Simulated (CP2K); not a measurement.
# NBrO (nitrosyl bromide): revPBE-D3(BJ)/TZV2P-MOLOPT-PBE-GTH (core potential)

Aim: the vertical singlet–triplet gap of NBrO (nitrosyl bromide) at revPBE-D3(BJ)/TZV2P-MOLOPT-PBE-GTH (core potential), from 2 runs. 

Program for the calculation: CP2K 2026.2.

## 1. The molecule

NBrO: 3 atoms, total charge 0, spin state singlet. SMILES: `O=NBr`. The coordinates come from a PBE0-D4/def2-TZVP relaxation.

Bond lengths: O1–N2 1.126 Å, N2–Br3 2.117 Å. Angles: O1–N2–Br3 114.9°.

## 2. A single-point energy at revPBE-D3(BJ)/TZV2P-MOLOPT-PBE-GTH (core potential)

molecule.inp reads:

```
&FORCE_EVAL
   METHOD QUICKSTEP
   &DFT
      BASIS_SET_FILE_NAME BASIS_MOLOPT_UZH
      POTENTIAL_FILE_NAME POTENTIAL_UZH
      &QS
         METHOD GPW
         EPS_DEFAULT 1.0E-10
      &END QS
      ! plane-wave cutoff in Ry
      &MGRID
         CUTOFF 400
         REL_CUTOFF 50
         NGRIDS 4
      &END MGRID
      ! cluster boundary conditions
      &POISSON
         PERIODIC NONE
         POISSON_SOLVER MULTIPOLE
      &END POISSON
      ! SCF settings
      &SCF
         SCF_GUESS ATOMIC
         EPS_SCF 1.0E-06
         MAX_SCF 150
         ADDED_MOS 5
         &DIAGONALIZATION
            ALGORITHM STANDARD
         &END DIAGONALIZATION
         &MIXING
            METHOD PULAY_MIXING
            ALPHA 0.3
            NBUFFER 8
         &END MIXING
      &END SCF
      &XC
         &XC_FUNCTIONAL
            &PBE
               PARAMETRIZATION REVPBE
            &END PBE
         &END XC_FUNCTIONAL
         &VDW_POTENTIAL
            POTENTIAL_TYPE PAIR_POTENTIAL
            &PAIR_POTENTIAL
               TYPE DFTD3(BJ)
               PARAMETER_FILE_NAME dftd3.dat
               REFERENCE_FUNCTIONAL revPBE
               R_CUTOFF 15
            &END PAIR_POTENTIAL
         &END VDW_POTENTIAL
      &END XC
      ! extra output
      &PRINT
         &MOMENTS
            PERIODIC F
            REFERENCE COM
            MAX_MOMENT 1
         &END MOMENTS
         &MO ON
            ENERGIES T
            OCCUPATION_NUMBERS T
            NDIGITS 6
            &EACH
               QS_SCF 0
            &END EACH
            ADD_LAST NUMERIC
         &END MO
         &HIRSHFELD OFF
         &END HIRSHFELD
      &END PRINT
   &END DFT
   &SUBSYS
      &CELL
         ABC 8.8 8.9 7.8
         PERIODIC NONE
      &END CELL
      &COORD
         UNIT bohr
         O      1.7797063    -1.2222749     0.8475989
         N     -0.0849243    -1.2027729    -0.1756122
         Br    -1.6947820     2.4250477    -0.6719677
      &END COORD
      &TOPOLOGY
         &CENTER_COORDINATES
         &END CENTER_COORDINATES
      &END TOPOLOGY
      &KIND O
         BASIS_SET TZV2P-MOLOPT-PBE-GTH-q6
         POTENTIAL GTH-PBE-q6
      &END KIND
      &KIND N
         BASIS_SET TZV2P-MOLOPT-PBE-GTH-q5
         POTENTIAL GTH-PBE-q5
      &END KIND
      &KIND Br
         BASIS_SET TZV2P-MOLOPT-PBE-GTH-q7
         POTENTIAL GTH-PBE-q7
      &END KIND
   &END SUBSYS
&END FORCE_EVAL

&GLOBAL
   PROJECT_NAME molecule
   RUN_TYPE ENERGY
   PRINT_LEVEL MEDIUM
&END GLOBAL
```

On the command line:

```sh
$ OMP_NUM_THREADS=1 cp2k.psmp molecule.inp > molecule.out
```

The log of the run (excerpt; [...] marks lines left out):

```text
CP2K| version string:                                       CP2K version 2026.2
[...]
 GLOBAL| Method name                                                        CP2K
[...]
 GLOBAL| Run type                                                         ENERGY
[...]
 DFT| Spin restricted Kohn-Sham (RKS) calculation                            RKS
 DFT| Multiplicity                                                             1
[...]
 DFT| Charge                                                                   0
[...]
 FUNCTIONAL| PBE:
[...]
 QS| Method:                                                                 GPW
[...]
 QS| Density cutoff [a.u.]:                                                200.0
[...]
 QS| Relative density cutoff [a.u.]:                                        25.0
[...]
                             - Atoms:                                          3
[...]
                             - Spherical basis functions:                     87
[...]
 Number of electrons:                                                         18
[...]
     1 NoMix/Diag. 0.30E+00    0.5     0.62470464       -39.3577120293 -3.94E+01
[...]
    18 Pulay/Diag. 0.30E+00    0.6     0.00000017       -39.3657808005 -3.97E-07
  *** SCF run converged in    18 steps ***
[...]
  Overlap energy of the core charge distribution:               0.00000019200857
  Self energy of the core charge distribution:                -94.01016770199189
  Core Hamiltonian energy:                                     25.04570554506027
  Hartree energy:                                              38.12305150794356
  Exchange-correlation energy:                                 -8.52035412288523
  Dispersion energy:                                           -0.00401622066755
  Total energy:                                               -39.36578080053226
[...]
                     Mulliken Population Analysis
 #  Atom  Element  Kind  Atomic population                           Net charge
       1     O        1          6.040594                             -0.040594
       2     N        2          4.866798                              0.133202
       3     Br       3          7.092609                             -0.092609
 # Total charge                             18.000000                 -0.000000
[...]
  Dipole moment [Debye]
    X=  0.1042952E+01 Y= -0.1356387E+01 Z=  0.4340433E+00  Total=      1.7651997
 ENERGY| Total FORCE_EVAL ( QS ) energy [hartree]            -39.365780800532264
[...]
```

It took 11 s on 1 thread of Arm Neoverse V2, shared host; peak memory 0.85 GiB.

## 3. The triplet, same level

gas.inp reads:

```
&GLOBAL
    PROJECT_NAME gas
    RUN_TYPE ENERGY
    PRINT_LEVEL MEDIUM
&END GLOBAL

&FORCE_EVAL
    METHOD QUICKSTEP
    &DFT
        BASIS_SET_FILE_NAME BASIS_MOLOPT_UZH
        POTENTIAL_FILE_NAME POTENTIAL_UZH
        MULTIPLICITY 3
        UKS T
        &QS
            METHOD GPW
            EPS_DEFAULT 1.0E-10
        &END QS
        &MGRID
            CUTOFF 400
            REL_CUTOFF 50
            NGRIDS 4
        &END MGRID
        &POISSON
            PERIODIC NONE
            POISSON_SOLVER MULTIPOLE
        &END POISSON
        &SCF
            SCF_GUESS ATOMIC
            EPS_SCF 1.0E-06
            MAX_SCF 40
            &OT
                MINIMIZER CG
                PRECONDITIONER FULL_ALL
            &END OT
            &OUTER_SCF
                EPS_SCF 1.0E-06
                MAX_SCF 10
            &END OUTER_SCF
        &END SCF
        &XC
            &XC_FUNCTIONAL
                &PBE
                    PARAMETRIZATION REVPBE
                &END PBE
            &END XC_FUNCTIONAL
            &VDW_POTENTIAL
                POTENTIAL_TYPE PAIR_POTENTIAL
                &PAIR_POTENTIAL
                    TYPE DFTD3(BJ)
                    PARAMETER_FILE_NAME dftd3.dat
                    REFERENCE_FUNCTIONAL revPBE
                    R_CUTOFF 15
                &END PAIR_POTENTIAL
            &END VDW_POTENTIAL
        &END XC
        &PRINT
            &MOMENTS
                PERIODIC F
                REFERENCE COM
                MAX_MOMENT 1
            &END MOMENTS
            &MO_CUBES
                NLUMO 5
                NHOMO -1
                WRITE_CUBE F
            &END MO_CUBES
            &HIRSHFELD OFF
            &END HIRSHFELD
        &END PRINT
    &END DFT
    &SUBSYS
        &CELL
            ABC 8.8 8.9 7.8
            PERIODIC NONE
        &END CELL
        &COORD
            O      0.941780    -0.646800     0.448530
            N     -0.044940    -0.636480    -0.092930
            Br    -0.896840     1.283280    -0.355590
        &END COORD
        &TOPOLOGY
            &CENTER_COORDINATES
            &END CENTER_COORDINATES
        &END TOPOLOGY
        &KIND O
            BASIS_SET TZV2P-MOLOPT-PBE-GTH-q6
            POTENTIAL GTH-PBE-q6
        &END KIND
        &KIND N
            BASIS_SET TZV2P-MOLOPT-PBE-GTH-q5
            POTENTIAL GTH-PBE-q5
        &END KIND
        &KIND Br
            BASIS_SET TZV2P-MOLOPT-PBE-GTH-q7
            POTENTIAL GTH-PBE-q7
        &END KIND
    &END SUBSYS
&END FORCE_EVAL
```

On the command line:

```sh
$ OMP_NUM_THREADS=1 cp2k.psmp -i gas.inp -o gas.out
```

The log of the run (excerpt; [...] marks lines left out):

```text
CP2K| version string:                                       CP2K version 2026.2
[...]
 GLOBAL| Method name                                                        CP2K
[...]
 GLOBAL| Run type                                                         ENERGY
[...]
 DFT| Spin unrestricted (spin-polarized) Kohn-Sham calculation               UKS
 DFT| Multiplicity                                                             3
[...]
 DFT| Charge                                                                   0
[...]
 FUNCTIONAL| PBE:
[...]
 QS| Method:                                                                 GPW
[...]
 QS| Density cutoff [a.u.]:                                                200.0
[...]
 QS| Relative density cutoff [a.u.]:                                        25.0
[...]
                             - Atoms:                                          3
[...]
                             - Spherical basis functions:                     87
[...]
 Number of electrons:                                                         10
[...]
     1 OT CG       0.15E+00    0.8     0.07209953       -37.8818768339 -3.79E+01
[...]
     5 OT CG       0.45E+00    0.9     0.00000084       -39.2946767532 -1.26E-09
  *** SCF run converged in     5 steps ***
[...]
  Overlap energy of the core charge distribution:               0.00000019200864
  Self energy of the core charge distribution:                -94.01016770199189
  Core Hamiltonian energy:                                     25.30357616468091
  Hartree energy:                                              37.99191980932908
  Exchange-correlation energy:                                 -8.57598899653166
  Dispersion energy:                                           -0.00401622067133
  Total energy:                                               -39.29467675317625
[...]
                     Mulliken Population Analysis
 #  Atom  Element  Kind  Atomic population (alpha,beta) Net charge  Spin moment
       1     O        1         3.335515     2.787186    -0.122702     0.548329
       2     N        2         2.853824     2.090937     0.055240     0.762887
       3     Br       3         3.810661     3.121877     0.067462     0.688783
 # Total charge and spin       10.000000     8.000000     0.000000     2.000000
[...]
 HOMO - LUMO gap [eV] :    1.063456
 ENERGY| Total FORCE_EVAL ( QS ) energy [hartree]            -39.294676753176255
[...]
```

Wall time 68 s (1 thread of Arm Neoverse V2, shared host); peak memory 0.66 GiB.

## 4. Outcome

At revPBE-D3(BJ)/TZV2P-MOLOPT-PBE-GTH (core potential):

| quantity | value |
| --- | --- |
| singlet: total energy | -39.36578 Eh |
| singlet: dipole moment | 1.77 D |
| singlet: HOMO energy | -6.80 eV |
| singlet: LUMO energy | -4.66 eV |
| singlet: HOMO–LUMO gap | 2.14 eV |
| singlet: dispersion energy | -10.54 kJ/mol |
| triplet: total energy | -39.29468 Eh |
| triplet: dipole moment | 0.06 D |
| triplet: HOMO energy (highest over α and β) | -4.54 eV |
| triplet: dispersion energy | -10.54 kJ/mol |
| triplet: ⟨S²⟩ | 2.007 |
| vertical energy of the triplet above the singlet | 1.935 eV |

At this shape the triplet lies 1.93 eV (187 kJ/mol) above the singlet.
